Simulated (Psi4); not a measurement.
# WO3 (SMILES [O]=[W](=[O])=[O]) at M06-2X/def2-SVPD (core potential), part 2 of 2

Psi4 1.11. The steps go on from the part before.

**3. The distorted shape**

Input file o3w.xyz:

```xyz
4
O3W
O     -0.668958     0.523097     1.665617
W     -0.797858    -0.025803     0.045417
O      1.071700    -1.143300    -0.433900
O     -0.843658     1.359397    -0.965683
```

Input file o3w.py:

```python
import psi4

psi4.set_memory(1600000000)
psi4.set_num_threads(1)
psi4.set_output_file('output.dat', False)

with open('o3w.xyz') as f:
    atoms = ''.join(f.readlines()[2:])
geom = psi4.geometry('0 1\n' + atoms + 'symmetry c1\nno_reorient\nno_com')

psi4.set_options({
    'basis': 'def2-SVPD',
    'puream': True,
    'e_convergence': 1e-09,
    'd_convergence': 1e-08,
    'scf_type': 'pk',
    'dft_radial_points': 99,
    'dft_spherical_points': 590,
})

e, wfn = psi4.gradient('m06-2x', return_wfn=True)
print('gradient / Eh bohr^-1')
print(e.np.round(6))
print(f'energy = {wfn.energy():.10f} Eh')
for k, v in sorted(psi4.core.scalar_variables().items()):
    print(f'{k:45s} {v:18.10f}')
```

Started as:

```sh
$ python o3w.py
```

output.dat:

```text
Psi4 1.11 release

gradient() will perform analytic gradient computation.

   => Loading Basis Set <=

    Name: DEF2-SVPD
    Role: ORBITAL
    Keyword: BASIS

    !!!  WARNING: ECP capability is in beta. Please check occupations closely.  !!!

         ---------------------------------------------------------
                                   SCF
                              RKS Reference
                        1 Threads,   1525 MiB Core
         ---------------------------------------------------------

  ==> Geometry <==

    Molecular point group: c1
    Full point group: C1

    Geometry (in Angstrom), charge = 0, multiplicity = 1:

       Center              X                  Y                   Z               Mass
    ------------   -----------------  -----------------  -----------------  -----------------
         O           -0.668958000000     0.523097000000     1.665617000000    15.994914619570
         W           -0.797858000000    -0.025803000000     0.045417000000   183.950930920000
         O            1.071700000000    -1.143300000000    -0.433900000000    15.994914619570
         O           -0.843658000000     1.359397000000    -0.965683000000    15.994914619570

  Running in c1 symmetry.

  Rotational constants: A =      0.16748  B =      0.08010  C =      0.07259 [cm^-1]
  Rotational constants: A =   5021.00915  B =   2401.44304  C =   2176.34213 [MHz]
  Nuclear repulsion =  129.105406971355535

  Charge       = 0
  Multiplicity = 1
  Electrons    = 38
  Nalpha       = 19
  Nbeta        = 19

  ==> Algorithm <==

  SCF Algorithm Type is PK.
  DIIS enabled.
  MOM disabled.
  Fractional occupation disabled.
  Guess Type is SAD.
  Energy threshold   = 1.00e-09
  Density threshold  = 1.00e-08
  Integral threshold = 1.00e-12

  ==> Primary Basis <==

  Basis Set: DEF2-SVPD
    Blend: DEF2-SVPD
    Number of shells: 40
    Number of basis functions: 104
    Number of Cartesian functions: 115
    Spherical Harmonics?: true
    Max angular momentum: 3

  Core potential: DEF2-SVPD
    Number of shells: 4
    Number of ECP primitives: 10
    Number of ECP core electrons: 60
    Max angular momentum: 3

  ==> DFT Potential <==

   => LibXC <=

    Version 7.1.2

   => Composite Functional: M06-2X <=

    Deriv               =              1
    GGA                 =           TRUE
    Meta                =           TRUE

    Exchange Hybrid     =           TRUE
    MP2 Hybrid          =          FALSE

   => Exchange Functionals <=

    1.0000   XC_HYB_MGGA_X_M06_2X

   => Exact (HF) Exchange <=

    0.5400               HF

   => Correlation Functionals <=

    1.0000   XC_MGGA_C_M06_2X

   => LibXC Density Thresholds  <==

    XC_MGGA_C_M06_2X:  1.00E-12
    XC_HYB_MGGA_X_M06_2X:  1.00E-15

   => Molecular Quadrature <=

    Radial Scheme          =       TREUTLER
    Pruning Scheme         =           NONE
    Nuclear Scheme         =       TREUTLER

    Blocking Scheme        =         OCTREE
    BS radius alpha        =              1
    Pruning alpha          =              1
    Radial Points          =             99
    Spherical Points       =            590
    Total Points           =         226544
    Total Blocks           =           1737
    Max Points             =            256
    Max Functions          =            103
    Weights Tolerance      =       1.00E-15

  ==> Integral Setup <==

  Using in-core PK algorithm.
   Calculation information:
      Number of atoms:                   4
      Number of AO shells:              40
      Number of primitives:             65
      Number of atomic orbitals:       115
      Number of basis functions:       104

      Integral cutoff                 1.00e-12
      Number of threads:                 1

  Performing in-core PK
  Using 29817060 doubles for integral storage.
  We computed 317278 shell quartets total.
  Whereas there are 336610 unique shell quartets.

  ==> DiskJK: Disk-Based J/K Matrices <==

    J tasked:                  Yes
    K tasked:                  Yes
    wK tasked:                  No
    Memory [MiB]:              892
    Schwarz Cutoff:          1E-12

  Cached 16.7% of DFT collocation blocks in 0.241 [GiB].

  Minimum eigenvalue in the overlap matrix is 1.6840645492E-03.
  Reciprocal condition number of the overlap matrix is 2.7125342414E-04.
    Using symmetric orthogonalization.

  ==> Pre-Iterations <==

  SCF Guess: Superposition of Atomic Densities via on-the-fly atomic UHF (no occupation information).

   -------------------------
    Irrep   Nso     Nmo
   -------------------------
     A        104     104
   -------------------------
    Total     104     104
   -------------------------

  ==> Iterations <==

                        Total Energy        Delta E     RMS |[F,P]|

   @RKS iter SAD:  -290.65325746390437   -2.90653e+02   0.00000e+00
   @RKS iter   1:  -290.91577239485787   -2.62515e-01   1.60044e-02 DIIS/ADIIS
   @RKS iter   2:  -278.54096859198410    1.23748e+01   4.31271e-02 DIIS/ADIIS
   @RKS iter   3:  -292.00042942474619   -1.34595e+01   8.46239e-03 DIIS/ADIIS
   @RKS iter   4:  -288.28768357423428    3.71275e+00   2.32448e-02 DIIS/ADIIS
   @RKS iter   5:  -292.24766281914742   -3.95998e+00   3.86634e-03 DIIS/ADIIS
   @RKS iter   6:  -292.29427222603169   -4.66094e-02   2.16183e-03 DIIS/ADIIS
   @RKS iter   7:  -292.29796656491999   -3.69434e-03   2.00766e-03 DIIS/ADIIS
   @RKS iter   8:  -292.30846331933469   -1.04968e-02   1.38166e-03 DIIS/ADIIS
   @RKS iter   9:  -292.31770583644561   -9.24252e-03   1.63758e-04 DIIS/ADIIS
   @RKS iter  10:  -292.31784965375215   -1.43817e-04   3.67687e-05 DIIS
   @RKS iter  11:  -292.31787476351934   -2.51098e-05   3.94490e-05 DIIS
   @RKS iter  12:  -292.31789008270738   -1.53192e-05   2.02562e-05 DIIS
   @RKS iter  13:  -292.31789670295217   -6.62024e-06   7.78568e-06 DIIS
   @RKS iter  14:  -292.31789851841813   -1.81547e-06   3.57866e-06 DIIS
   @RKS iter  15:  -292.31789903542381   -5.17006e-07   1.37485e-06 DIIS
   @RKS iter  16:  -292.31789912637146   -9.09477e-08   5.52492e-07 DIIS
   @RKS iter  17:  -292.31789913688613   -1.05147e-08   3.39002e-07 DIIS
   @RKS iter  18:  -292.31789914186226   -4.97613e-09   1.46743e-07 DIIS
   @RKS iter  19:  -292.31789914270195   -8.39691e-10   7.19185e-08 DIIS
   @RKS iter  20:  -292.31789914301805   -3.16106e-10   6.35521e-08 DIIS
   @RKS iter  21:  -292.31789914311679   -9.87370e-11   5.56864e-08 DIIS
   @RKS iter  22:  -292.31789914327408   -1.57286e-10   1.63029e-08 DIIS
   @RKS iter  23:  -292.31789914330352   -2.94449e-11   1.56067e-08 DIIS
   @RKS iter  24:  -292.31789914330864   -5.11591e-12   4.39276e-09 DIIS
  Energy and wave function converged.

  ==> Post-Iterations <==

   Electrons on quadrature grid:
      Ntotal   =   37.9999974945 ; deviation = -2.506e-06

    Orbital Energies [Eh]
    ---------------------

    Doubly Occupied:

       1A    -19.715292     2A    -19.715276     3A    -19.663409
       4A     -3.266479     5A     -1.894605     6A     -1.883541
       7A     -1.858410     8A     -1.076038     9A     -1.060545
      10A     -0.961221    11A     -0.546865    12A     -0.534325
      13A     -0.505417    14A     -0.490565    15A     -0.483824
      16A     -0.431510    17A     -0.392474    18A     -0.354640
      19A     -0.342319

    Virtual:

      20A     -0.177943    21A     -0.110021    22A     -0.076520
      23A     -0.044059    24A     -0.015940    25A     -0.005754
      26A      0.028212    27A      0.036945    28A      0.037276
      29A      0.088205    30A      0.132229    31A      0.134284
      32A      0.145217    33A      0.148405    34A      0.153465
      35A      0.174196    36A      0.211133    37A      0.214933
      38A      0.229095    39A      0.229782    40A      0.245324
      41A      0.248755    42A      0.293069    43A      0.314449
      44A      0.320995    45A      0.345752    46A      0.352672
      47A      0.395518    48A      0.438471    49A      0.440423
      50A      0.457454    51A      0.531313    52A      0.535781
      53A      0.555726    54A      0.558863    55A      0.575093
      56A      0.646844    57A      0.659912    58A      0.667648
      59A      0.674312    60A      0.679156    61A      0.692960
      62A      0.736783    63A      0.762735    64A      0.776536
      65A      1.039791    66A      1.051014    67A      1.056447
      68A      1.069189    69A      1.087632    70A      1.115400
      71A      1.157491    72A      1.264087    73A      1.297846
      74A      1.314528    75A      1.351448    76A      1.360309
      77A      1.368261    78A      1.395170    79A      1.421653
      80A      1.445211    81A      1.495760    82A      1.546874
      83A      1.606242    84A      1.670029    85A      1.811114
      86A      1.892282    87A      1.928059    88A      2.823151
      89A      2.835514    90A      2.839840    91A      2.852204
      92A      2.911035    93A      2.912752    94A      2.918764
      95A      2.930000    96A      2.951867    97A      2.970822
      98A      2.994930    99A      3.026239   100A      3.040725
     101A      3.213740   102A      3.386415   103A     68.187760
     104A    576.102561

    Final Occupation by Irrep:
              A
    DOCC [    19 ]
    NA   [    19 ]
    NB   [    19 ]

  @RKS Final Energy:  -292.31789914330864

   => Energetics <=

    Nuclear Repulsion Energy =            129.1054069713555350
    One-Electron Energy =                -679.3306273987593613
    Two-Electron Energy =                 273.8766385797267162
    DFT Exchange-Correlation Energy =     -15.9693172956314786
    Empirical Dispersion Energy =           0.0000000000000000
    VV10 Nonlocal Energy =                  0.0000000000000000
    Total Energy =                       -292.3178991433086367

Computation Completed

Properties will be evaluated at   0.000000,   0.000000,   0.000000 [a0]

Properties computed using the SCF density matrix

 Multipole Moments:

 ------------------------------------------------------------------------------------
     Multipole            Electronic (a.u.)      Nuclear  (a.u.)        Total (a.u.)
 ------------------------------------------------------------------------------------

 L = 1.  Multiply by 2.5417464519 to convert [e a0] to [Debye]
 Dipole X            :         25.3994499          -27.7739474           -2.3744975
 Dipole Y            :        -11.1571980           10.4923453           -0.6648527
 Dipole Z            :         -5.2768622            5.2234109           -0.0534513
 Magnitude           :                                                    2.4663991

 ------------------------------------------------------------------------------------

	total time  =         45 seconds =       0.75 minutes

         ------------------------------------------------------------
                                   SCF GRAD
         ------------------------------------------------------------

  ==> Geometry <==

    Molecular point group: c1
    Full point group: C1

    Geometry (in Angstrom), charge = 0, multiplicity = 1:

       Center              X                  Y                   Z               Mass
    ------------   -----------------  -----------------  -----------------  -----------------
         O           -0.668958000000     0.523097000000     1.665617000000    15.994914619570
         W           -0.797858000000    -0.025803000000     0.045417000000   183.950930920000
         O            1.071700000000    -1.143300000000    -0.433900000000    15.994914619570
         O           -0.843658000000     1.359397000000    -0.965683000000    15.994914619570

  Nuclear repulsion =  129.105406971355535

  ==> Basis Set <==

  Basis Set: DEF2-SVPD
    Blend: DEF2-SVPD
    Number of shells: 40
    Number of basis functions: 104
    Number of Cartesian functions: 115
    Spherical Harmonics?: true
    Max angular momentum: 3

  Core potential: DEF2-SVPD
    Number of shells: 4
    Number of ECP primitives: 10
    Number of ECP core electrons: 60
    Max angular momentum: 3

  ==> DirectJKGrad: Integral-Direct SCF Gradients <==

    Gradient:                    1
    J tasked:                  Yes
    K tasked:                  Yes
    wK tasked:                  No
    Integrals threads:           1
    Schwarz Cutoff:          1E-12

  ==> DFT Potential <==

   => LibXC <=

    Version 7.1.2

   => Composite Functional: M06-2X <=

    Deriv               =              1
    GGA                 =           TRUE
    Meta                =           TRUE

    Exchange Hybrid     =           TRUE
    MP2 Hybrid          =          FALSE

   => Exchange Functionals <=

    1.0000   XC_HYB_MGGA_X_M06_2X

   => Exact (HF) Exchange <=

    0.5400               HF

   => Correlation Functionals <=

    1.0000   XC_MGGA_C_M06_2X

   => LibXC Density Thresholds  <==

    XC_MGGA_C_M06_2X:  1.00E-12
    XC_HYB_MGGA_X_M06_2X:  1.00E-15

   => Molecular Quadrature <=

    Radial Scheme          =       TREUTLER
    Pruning Scheme         =           NONE
    Nuclear Scheme         =       TREUTLER

    Blocking Scheme        =         OCTREE
    BS radius alpha        =              1
    Pruning alpha          =              1
    Radial Points          =             99
    Spherical Points       =            590
    Total Points           =         226544
    Total Blocks           =           1737
    Max Points             =            256
    Max Functions          =            103
    Weights Tolerance      =       1.00E-15

  -Total Gradient:
     Atom            X                  Y                   Z
    ------   -----------------  -----------------  -----------------
       1        0.006523440406     0.009309966522     0.032477209775
       2       -0.133859041079     0.044644309110     0.023136909083
       3        0.129060265359    -0.073137558186    -0.031817001259
       4        0.002925732500     0.026584460494    -0.021753334292

	total time  =          9 seconds =       0.15 minutes
```

On the terminal:

```text
gradient / Eh bohr^-1
[[ 0.006523  0.00931   0.032477]
 [-0.133859  0.044644  0.023137]
 [ 0.12906  -0.073138 -0.031817]
 [ 0.002926  0.026584 -0.021753]]
energy = -292.3178991433 Eh
CURRENT ENERGY                                   -292.3178991433
CURRENT REFERENCE ENERGY                         -292.3178991433
DD SOLVATION ENERGY                                 0.0000000000
DFT FUNCTIONAL TOTAL ENERGY                      -292.3178991433
DFT TOTAL ENERGY                                 -292.3178991433
DFT VV10 ENERGY                                     0.0000000000
DFT XC ENERGY                                     -15.9693172956
GRID ELECTRONS ALPHA                               18.9999987472
GRID ELECTRONS BETA                                18.9999987472
GRID ELECTRONS TOTAL                               37.9999974945
NUCLEAR REPULSION ENERGY                          129.1054069714
ONE-ELECTRON ENERGY                              -679.3306273988
PCM POLARIZATION ENERGY                             0.0000000000
PE ENERGY                                           0.0000000000
SCF ITERATION ENERGY                             -292.3178991433
SCF ITERATIONS                                     24.0000000000
SCF TOTAL ENERGY                                 -292.3178991433
TWO-ELECTRON ENERGY                               273.8766385797
XC GRID RADIAL POINTS                              99.0000000000
XC GRID SPHERICAL POINTS                          590.0000000000
XC GRID TOTAL POINTS                           226544.0000000000
```

Wall time 55 s (1 thread of Intel Xeon 6975P-C (Granite Rapids), shared host); peak memory 0.7 GiB.

**4. What came out**

The summary covers parts 1 to 2.

Level: M06-2X/def2-SVPD (core potential).

```
                                                         quantity          value
                                        first shape: total energy  -292.43598 Eh
                                       first shape: dipole moment         5.85 D
                                         first shape: HOMO energy      -10.66 eV
                                         first shape: LUMO energy       -4.26 eV
                                       first shape: HOMO–LUMO gap        6.40 eV
                                    distorted shape: total energy  -292.31790 Eh
                                   distorted shape: dipole moment         6.27 D
                                     distorted shape: HOMO energy       -9.31 eV
                                     distorted shape: LUMO energy       -4.84 eV
                                   distorted shape: HOMO–LUMO gap        4.47 eV
                        distorted shape: largest force on an atom     7.802 eV/Å
energy change with the W2–O3 bond stretched from 1.716 to 2.230 Å       3.213 eV
```

What this shows: With the W2–O3 bond stretched from 1.716 to 2.230 Å the energy rises by 3.21 eV (74 kcal/mol). The first shape isn't relaxed at this level, so the change isn't measured from a minimum. Mulliken charges (first shape) run from -0.65 on O3 to +1.95 on W2; in a basis this large or diffuse they mean little.
